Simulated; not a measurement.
# Ga2SbN: under pressure, part 3 of 4

The task, for Ga2SbN: follow cell and modes under pressure.

DFT PBEsol, scalar-relativistic, plane waves, PAW. The steps go on from the part before. The cell was made up by rule, so the compound may not exist in this form.

## 4. Phonons at Γ at 5 GPa

File input.yaml:

```yaml
crystal:
  lattice:
    - [1.5487501373, 0.8941713087, 8.2011718557]
    - [-1.5487501373, 0.8941713087, 8.2011718557]
    - [0.0, -1.7883426174, 8.2011718557]
  atoms:
    - { symbol: Ga, position: [0.0447811869, 0.0447811869, 0.0447811869] }
    - { symbol: Ga, position: [0.4855976303, 0.4855976303, 0.4855976303] }
    - { symbol: Sb, position: [0.5946014713, 0.5946014713, 0.5946014713] }
    - { symbol: "N", position: [0.1250197116, 0.1250197116, 0.1250197116] }
basis:
  ecutwfc: 420
kpoints:
  mp_grid: { grid: [18, 18, 18] }
hamiltonian:
  xc: pbesol
scf:
  occupations: { method: fermi_dirac, width: 0.15 }
output:
  eigenvalues: true
phonons:
  method: dfpt
  eigenvectors: true
```

Started as:

```bash
> dft run input.yaml --threads 2 --pin off --max-ram 6144MiB --backend cpu --events-out ev --progress --plain --runs-dir out
```

The log of the run:

```text
Warning: RAYON_NUM_THREADS=2 ignored (pool sized by the plan → 2); use --threads N
band count auto-derived: 29 (N_el = 46.0; filled up to band 23; 28 by the electrons, moments and atoms)
Engine: dft, x86_64-unknown-linux-gnu
Pseudopotentials: kind: paw
Pseudopotential: Ga, paw, valence charge 13, recommended cutoff 420 eV (normal), Ga.paw
Pseudopotential: Sb, paw, valence charge 15, recommended cutoff 420 eV (normal), Sb.paw
Pseudopotential: N, paw, valence charge 5, recommended cutoff 420 eV (normal), N.paw
Functional definition: PBEsol
  exchange = pbesol_x
  correlation = pbesol_c
Crystal: 4 atoms, lattice volume = 68.144 Å³
Basis set: ecut = 420 eV, 1311 PW (Γ), exchange–correlation on 120×120×120 points (8 copies of the dense FFT grid, shifted against one another)
Bands: 29, of which v1, the nominal top of the filled ones, is band 23 counted from 1 (22 counted from 0)
Symmetry: 6 space group operations
k-points: 1550 of 5832 (irreducible under 2 space group operations, time reversal used)
Non-local potential: Ga, projectors of the file, l = 0: 2, l = 1: 2, l = 2: 3, l = 3: 1
Non-local potential: Sb, projectors of the file, l = 0: 2, l = 1: 2, l = 2: 2, l = 3: 2
Non-local potential: N, projectors of the file, l = 0: 2, l = 1: 2, l = 2: 1
PAW form: soft (Blöchl's): semilocal exchange-correlation on the pseudo side does not see the compensation charge
PAW frozen core: Ga, regenerated for the run's functional, and the local potential with it (the file was generated under x = pbe(κ = 0.804, μ = 0.2195149727645171), c = pbe(β = 0.06672455060314922))
PAW frozen core: Sb, regenerated for the run's functional, and the local potential with it (the file was generated under x = pbe(κ = 0.804, μ = 0.2195149727645171), c = pbe(β = 0.06672455060314922))
PAW frozen core: N, regenerated for the run's functional, and the local potential with it (the file was generated under x = pbe(κ = 0.804, μ = 0.2195149727645171), c = pbe(β = 0.06672455060314922))
PAW one-centre angular grid: Ga, 590 points (default); XC on 64 Gauss nodes
PAW one-centre angular grid: Sb, 590 points (default); XC on 64 Gauss nodes
PAW one-centre angular grid: N, 110 points (default); XC on 64 Gauss nodes
Initial density: superposition of atomic densities (neutral atoms: chi_scale 0, normalization atom), corrected by the library's trained network
Initial wavefunctions: pseudopotential atomic-orbital guess
Functional: x = pbesol(κ = 0.804, μ = 0.12345679012345678), c = pbesol(β = 0.046)
SCF iter   1: F=—  HF=-14273.257478 eV  |F-HF|=—  |Δ(HF+E_count)|=         —  Δρ=7.35e-3  dr2=6.79e-2  ethr=1.77e-3  ⟨swp⟩=5.9  Hψ=206202  notcnv=0
preconditioner: auto → Kerker (q_TF=auto, 2.555 Å⁻¹)  [metal: Δε(μ)=0.010 eV  Ē_g=19.102 eV  σ=0.150 eV  W_gap=0.02  n_scr=18 (ndim 8)  ℏωp=30.5 eV  f_vac=0.000  D(μ)=0.94/eV (n_scr^D=4)]
SCF iter   2: F=—  HF=-14273.247004 eV  |F-HF|=—  |Δ(HF+E_count)|=   1.05e-2  Δρ=3.25e-3  dr2=3.65e-2  ethr=1.48e-4  ⟨swp⟩=1.0  Hψ=57396  notcnv=0
SCF iter   3: F=—  HF=-14273.241953 eV  |F-HF|=—  |Δ(HF+E_count)|=   5.05e-3  Δρ=1.60e-3  dr2=1.18e-2  ethr=7.92e-5  ⟨swp⟩=1.0  Hψ=44558  notcnv=0
SCF iter   4: F=—  HF=-14273.239809 eV  |F-HF|=—  |Δ(HF+E_count)|=   2.14e-3  Δρ=9.42e-4  dr2=1.56e-3  ethr=2.55e-5  ⟨swp⟩=2.9  Hψ=72738  notcnv=0
SCF iter   5: F=—  HF=-14273.239436 eV  |F-HF|=—  |Δ(HF+E_count)|=   3.74e-4  Δρ=4.24e-4  dr2=4.83e-4  ethr=3.39e-6  ⟨swp⟩=2.0  Hψ=71200  notcnv=0
SCF iter   6: F=—  HF=-14273.239292 eV  |F-HF|=—  |Δ(HF+E_count)|=   1.44e-4  Δρ=1.70e-4  dr2=9.10e-5  ethr=1.05e-6  ⟨swp⟩=2.0  Hψ=68240  notcnv=0
SCF iter   7: F=—  HF=-14273.239273 eV  |F-HF|=—  |Δ(HF+E_count)|=   1.90e-5  Δρ=6.83e-5  dr2=5.70e-6  ethr=1.98e-7  ⟨swp⟩=2.6  Hψ=63515  notcnv=0
SCF iter   8: F=—  HF=-14273.239272 eV  |F-HF|=—  |Δ(HF+E_count)|=   1.13e-6  Δρ=1.53e-5  dr2=2.78e-7  ethr=1.24e-8  ⟨swp⟩=2.0  Hψ=50230  notcnv=0
SCF iter   9: F=—  HF=-14273.239250 eV  |F-HF|=—  |Δ(HF+E_count)|=   2.15e-5  Δρ=4.73e-6  dr2=2.62e-8  ethr=6.04e-10  ⟨swp⟩=2.7  Hψ=71042  notcnv=0  defer=94
SCF iter  10: F=—  HF=-14273.239250 eV  |F-HF|=—  |Δ(HF+E_count)|=  6.73e-11  Δρ=3.12e-6  dr2=5.56e-9  ethr=5.69e-11  ⟨swp⟩=2.0  Hψ=72546  notcnv=0  defer=94
SCF iter  11: F=—  HF=-14273.239250 eV  |F-HF|=—  |Δ(HF+E_count)|=   4.52e-9  Δρ=1.32e-6  dr2=1.31e-9  ethr=1.21e-11  ⟨swp⟩=2.0  Hψ=72250  notcnv=0  defer=94
SCF iter  12: F=—  HF=-14273.239250 eV  |F-HF|=—  |Δ(HF+E_count)|=  3.04e-10  Δρ=5.57e-7  dr2=4.04e-10  ethr=2.85e-12  ⟨swp⟩=2.0  Hψ=72543  notcnv=0  defer=94
SCF iter  13: F=—  HF=-14273.239250 eV  |F-HF|=—  |Δ(HF+E_count)|=  6.18e-11  Δρ=1.92e-7  dr2=5.43e-11  ethr=1.00e-12  ⟨swp⟩=2.1  Hψ=68312  notcnv=0  defer=94
SCF iter  14: F=—  HF=-14273.239250 eV  |F-HF|=—  |Δ(HF+E_count)|=  7.28e-12  Δρ=1.42e-7  dr2=1.90e-11  ethr=1.00e-12  ⟨swp⟩=6.9  Hψ=217957  notcnv=0
SCF iter  15: F=-14273.239250 eV  HF=-14273.239250 eV  |F-HF|=1.82e-12  |Δ(HF+E_count)|=  1.27e-11  Δρ=3.90e-8  dr2=2.25e-12  ethr=1.00e-12  ⟨swp⟩=5.5  Hψ=181561  notcnv=0
the search or the solves at the SCF's close seem to have found levels that the self-consistency loop had missed (the run counts 14). By its estimate they hold under 1e-12 electrons; where the run keeps them, the occupations were computed again with them
SCF 1 converged in 15 iterations: F = -14273.239250 eV  dr2 = 2.25e-12
DFPT response loops at Γ: preconditioner auto → Kerker (q_TF=auto, 2.555 Å⁻¹) (partly filled bands, converged f_vac=0.000); β = 1.00, the filter's whole step (`scf.mixing.beta` (0.50) is not read by the response loops under this deck's `scf.mixing.preconditioner`; to damp them name `kerker` or `kerker_dos`, under which they read `scf.mixing.beta`, and type it under 1.00, their step now; both keys bind the ground state too); Broyden in place of MSR1
the response loops of the zone centre start from zero, take more passes and end by a threshold: the memory limit or budget leaves too little room for the subspace of the ground state's own states beside the solves, or none could be made (phonons.method)
```

Run time: 8 min. Hardware: 2 threads of AMD EPYC 7R43 (Zen 3), shared host.

Time ran out before the run ended; nothing from it is used below.

[end of part 3 of 4]
